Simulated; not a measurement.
# ClH4NOSi: molecular dynamics, part 2 of 2

Aim: follow the molecule's vibrations and see whether its bonds hold. The start is relaxed first. Runs: 40 steps of 4 fs under a Nosé-Hoover thermostat at 500 K; 150 steps of 0.25 fs at constant energy (fourth-order Milne integrator), with velocities drawn for 200 K. SMILES of the start: N[Si@@H](O)Cl.

RKS r2SCAN-D4/6-31G. The steps go on from the part before.

**6. The output, continued: dynamics from the start**

Output, continued, shortened:

```text
md step    75: t =    18.75 fs  T =   146.3 K  F+E_penalty+E_count = -23998.32852902 eV  E_kin = 0.113445 eV  conserved = -23998.21508414 eV  (23 SCF iters)
[...]
md step    94: t =    23.50 fs  T =   139.3 K  F+E_penalty+E_count = -23998.32315057 eV  E_kin = 0.108068 eV  conserved = -23998.21508294 eV  (23 SCF iters)
[...]
md step   113: t =    28.25 fs  T =   104.6 K  F+E_penalty+E_count = -23998.29622401 eV  E_kin = 0.081143 eV  conserved = -23998.21508062 eV  (22 SCF iters)
[...]
md step   132: t =    33.00 fs  T =    93.8 K  F+E_penalty+E_count = -23998.28781749 eV  E_kin = 0.072739 eV  conserved = -23998.21507869 eV  (24 SCF iters)
[...]
md step   149: t =    37.25 fs  T =   111.4 K  F+E_penalty+E_count = -23998.30150913 eV  E_kin = 0.086428 eV  conserved = -23998.21508080 eV  (23 SCF iters)
[...]
md step   150: t =    37.50 fs  T =   111.2 K  F+E_penalty+E_count = -23998.30129251 eV  E_kin = 0.086209 eV  conserved = -23998.21508327 eV  (25 SCF iters)
Total energy: -23998.30130133 eV, -881.9213061910 hartree
Atom 0 at    -0.041036    -0.080048    -0.048923 Å, force    -0.329917     0.354255     0.347285 eV/Å
Atom 1 at    -0.133912     0.094816     1.670968 Å, force     0.735393    -0.042638    -0.725772 eV/Å
Atom 2 at    -0.957864    -0.120667     2.109855 Å, force    -0.655073    -0.184556     0.458085 eV/Å
Atom 3 at     2.116619    -0.093854    -0.386205 Å, force    -0.123556    -0.175625    -0.001986 eV/Å
Atom 4 at    -0.530936     1.159780    -0.729646 Å, force    -0.031016    -0.177245    -0.194926 eV/Å
Atom 5 at    -0.970912    -1.469059    -0.591262 Å, force     0.769256     0.059533     0.698521 eV/Å
Atom 6 at    -0.789049    -2.382975    -0.164831 Å, force    -0.354689     0.399515    -0.545282 eV/Å
Atom 7 at    -1.558550    -1.429765    -1.409168 Å, force    -0.010398    -0.233238    -0.035925 eV/Å
Dipole moment:    -0.990910    -0.391307    -0.186651 e Å
```

Run time: 9.6 min. Hardware: 1 thread of Arm Neoverse V1, shared host; peak memory 0.12 GiB.

**7. What the atoms did**

The trajectory, every 8 steps (energies from step 0):

```
time (fs)  T (K)  potential energy change (meV/atom)  total energy change (meV/atom)
      0.0    200                                 0.0                            0.00
      2.0    120                                 7.8                            0.00
      4.0    138                                 6.0                            0.00
      6.0     98                                 9.9                            0.00
      8.0     88                                10.9                            0.00
     10.0    103                                 9.4                            0.00
     12.0     47                                14.8                            0.00
     14.0    103                                 9.4                            0.00
     16.0     52                                14.3                            0.00
     18.0    135                                 6.3                            0.00
     20.0    112                                 8.6                            0.00
     22.0    121                                 7.7                            0.00
     24.0    123                                 7.5                            0.00
     26.0     69                                12.7                            0.00
     28.0    110                                 8.7                            0.00
     30.0     53                                14.2                            0.00
     32.0     92                                10.5                            0.00
     34.0     59                                13.7                            0.00
     36.0     76                                12.0                            0.00
     37.5    111                                 8.6                            0.00
```

time (fs), T (K) and a bar:
```
      0.0        200 ##############################
      1.8        130 ################
      3.2        117 ##############
      5.0        143 ###################
      6.5         73 #####
      8.2        100 ###########
      9.8        113 #############
     11.5         45 
     13.0         79 #######
     14.8         90 #########
     16.2         53 ##
     18.0        135 #################
     19.5        128 ################
     21.2        101 ###########
     22.8        141 ###################
     24.5         98 ##########
     26.0         69 #####
     27.8        113 #############
     29.2         70 #####
     31.0         64 ####
     32.5         99 ##########
     34.2         50 #
     35.8         65 ####
     37.5        111 #############
```

**8. Frames from the trajectory**

Extended XYZ, with forces in eV/Å:

```xyz
8
time_fs=4.8 T=146 dE=0.0416
Si   -0.065   -0.056   -0.034    0.282    0.061    0.081
O    -0.129    0.097    1.668   -0.057    0.118    0.063
H    -0.901   -0.131    2.218    0.160    0.027   -0.248
Cl    2.102   -0.115   -0.389   -0.244    0.017    0.072
H    -0.612    1.054   -0.876    0.043    0.101    0.202
N    -0.898   -1.457   -0.594   -0.443   -0.940   -0.488
H    -0.727   -2.428   -0.349    0.221    0.309    0.312
H    -1.515   -1.419   -1.397    0.038    0.305    0.006
8
time_fs=9.5 T=121 dE=0.0616
Si   -0.069   -0.059   -0.034    0.480   -0.010    0.124
O    -0.135    0.091    1.666    0.513    0.341   -0.360
H    -0.896   -0.104    2.221   -0.371   -0.121    0.116
Cl    2.113   -0.111   -0.391   -0.430    0.018    0.114
H    -0.619    1.013   -0.921    0.044    0.225    0.271
N    -0.910   -1.458   -0.587   -0.288   -0.685   -0.405
H    -0.721   -2.428   -0.354   -0.003    0.337    0.093
H    -1.537   -1.350   -1.376    0.055   -0.104    0.048
8
time_fs=14.0 T=103 dE=0.0750
Si   -0.069   -0.062   -0.033    0.461   -0.124   -0.040
O    -0.138    0.089    1.662   -0.157    0.184    0.326
H    -0.924   -0.092    2.217    0.330    0.042   -0.385
Cl    2.121   -0.107   -0.391   -0.536   -0.002    0.127
H    -0.617    1.016   -0.911    0.035    0.233    0.224
N    -0.925   -1.463   -0.586    0.051    0.171   -0.149
H    -0.706   -2.415   -0.327   -0.237    0.029   -0.158
H    -1.558   -1.304   -1.362    0.053   -0.533    0.055
8
time_fs=18.8 T=146 dE=0.0417
Si   -0.065   -0.066   -0.033    0.341   -0.044   -0.257
O    -0.140    0.090    1.660    0.614    0.262   -0.188
H    -0.933   -0.082    2.170   -0.496   -0.146    0.314
Cl    2.126   -0.103   -0.391   -0.578   -0.048    0.111
H    -0.607    1.064   -0.854    0.052    0.048    0.141
N    -0.940   -1.466   -0.587    0.285   -0.158    0.117
H    -0.725   -2.423   -0.314   -0.203    0.350   -0.162
H    -1.584   -1.349   -1.355   -0.016   -0.264   -0.077
8
time_fs=23.5 T=139 dE=0.0470
Si   -0.059   -0.071   -0.034    0.111    0.035   -0.388
O    -0.137    0.093    1.659   -0.520   -0.118    0.647
H    -0.979   -0.089    2.141    0.628    0.090   -0.307
Cl    2.128   -0.100   -0.390   -0.536   -0.103    0.077
H    -0.586    1.123   -0.769    0.029   -0.102   -0.061
N    -0.952   -1.467   -0.588   -0.148    0.036   -0.366
H    -0.768   -2.417   -0.315    0.238   -0.167    0.314
H    -1.610   -1.442   -1.361    0.199    0.330    0.083
8
time_fs=28.0 T=110 dE=0.0697
Si   -0.053   -0.075   -0.038   -0.004    0.093   -0.169
O    -0.137    0.096    1.662    0.602   -0.030   -0.221
H    -0.970   -0.092    2.099   -0.558   -0.160    0.484
Cl    2.127   -0.097   -0.389   -0.442   -0.148    0.037
H    -0.561    1.161   -0.701   -0.034   -0.113   -0.269
N    -0.963   -1.469   -0.592    0.397   -0.488    0.323
H    -0.775   -2.419   -0.266    0.058    0.486    0.017
H    -1.608   -1.478   -1.365   -0.018    0.360   -0.202
8
time_fs=32.8 T=98 dE=0.0793
Si   -0.046   -0.078   -0.044   -0.260    0.231    0.039
O    -0.134    0.097    1.666   -0.615   -0.389    0.347
H    -0.997   -0.111    2.106    0.704    0.141   -0.242
Cl    2.123   -0.095   -0.388   -0.287   -0.175    0.008
H    -0.541    1.177   -0.682   -0.045   -0.158   -0.321
N    -0.971   -1.474   -0.593    0.424    0.757    0.094
H    -0.766   -2.378   -0.203   -0.152   -0.325   -0.122
H    -1.597   -1.449   -1.392    0.230   -0.082    0.197
8
time_fs=37.5 T=111 dE=0.0689
Si   -0.041   -0.080   -0.049   -0.330    0.354    0.347
O    -0.134    0.095    1.671    0.735   -0.043   -0.726
H    -0.958   -0.121    2.110   -0.655   -0.185    0.458
Cl    2.117   -0.094   -0.386   -0.124   -0.176   -0.002
H    -0.531    1.160   -0.730   -0.031   -0.177   -0.195
N    -0.971   -1.469   -0.591    0.769    0.059    0.699
H    -0.789   -2.383   -0.165   -0.355    0.400   -0.545
H    -1.559   -1.430   -1.409   -0.010   -0.233   -0.036
```

Reading of run 2. The temperature starts at 200 K and averages 93 K in the second half, where it ranges from 42 to 146 K. About half is expected from a start at a minimum: kinetic energy passes into potential energy until both shares match. The total energy strays from its start by at most 0.00 meV/atom, under 0.1 % of the mean kinetic energy, which is good for a step of 0.25 fs. The bonding pattern survives the run.

**9. What came out**

This closing draws on all 2 parts.

| quantity | value |
| --- | --- |
| relaxation of the start | 9 moves, 0.572 eV lower |
| run 1: length | 40 steps of 4 fs |
| run 1: temperature, first and last step | 500 and 165 K |
| run 1: temperature, second half | mean 51438 K, from 165 to 526376 K |
| run 1: potential energy, second half | +2482 meV/atom from this run's first step |
| run 1: largest change of the conserved energy | 209039.13 meV/atom |
| run 1: bonds formed or broken | 7 |
| run 2: length | 150 steps of 0.25 fs |
| run 2: temperature, first and last step | 200 and 111 K |
| run 2: temperature, second half | mean 93 K, from 42 to 146 K |
| run 2: potential energy, second half | +10 meV/atom from this run's first step |
| run 2: largest change of the total energy | 0.00 meV/atom |
| run 2: bonds formed or broken | 0 |

Mean temperatures of the second halves: none that means anything (unstable run), 93 K. Bonds changed in run 1 (an artefact of the unstable or too long step). Averages from a run of 38 fs with 8 atoms are rough. The nuclei move classically, without zero-point motion, which matters most for hydrogen. In so small a basis the energies are only a sketch.
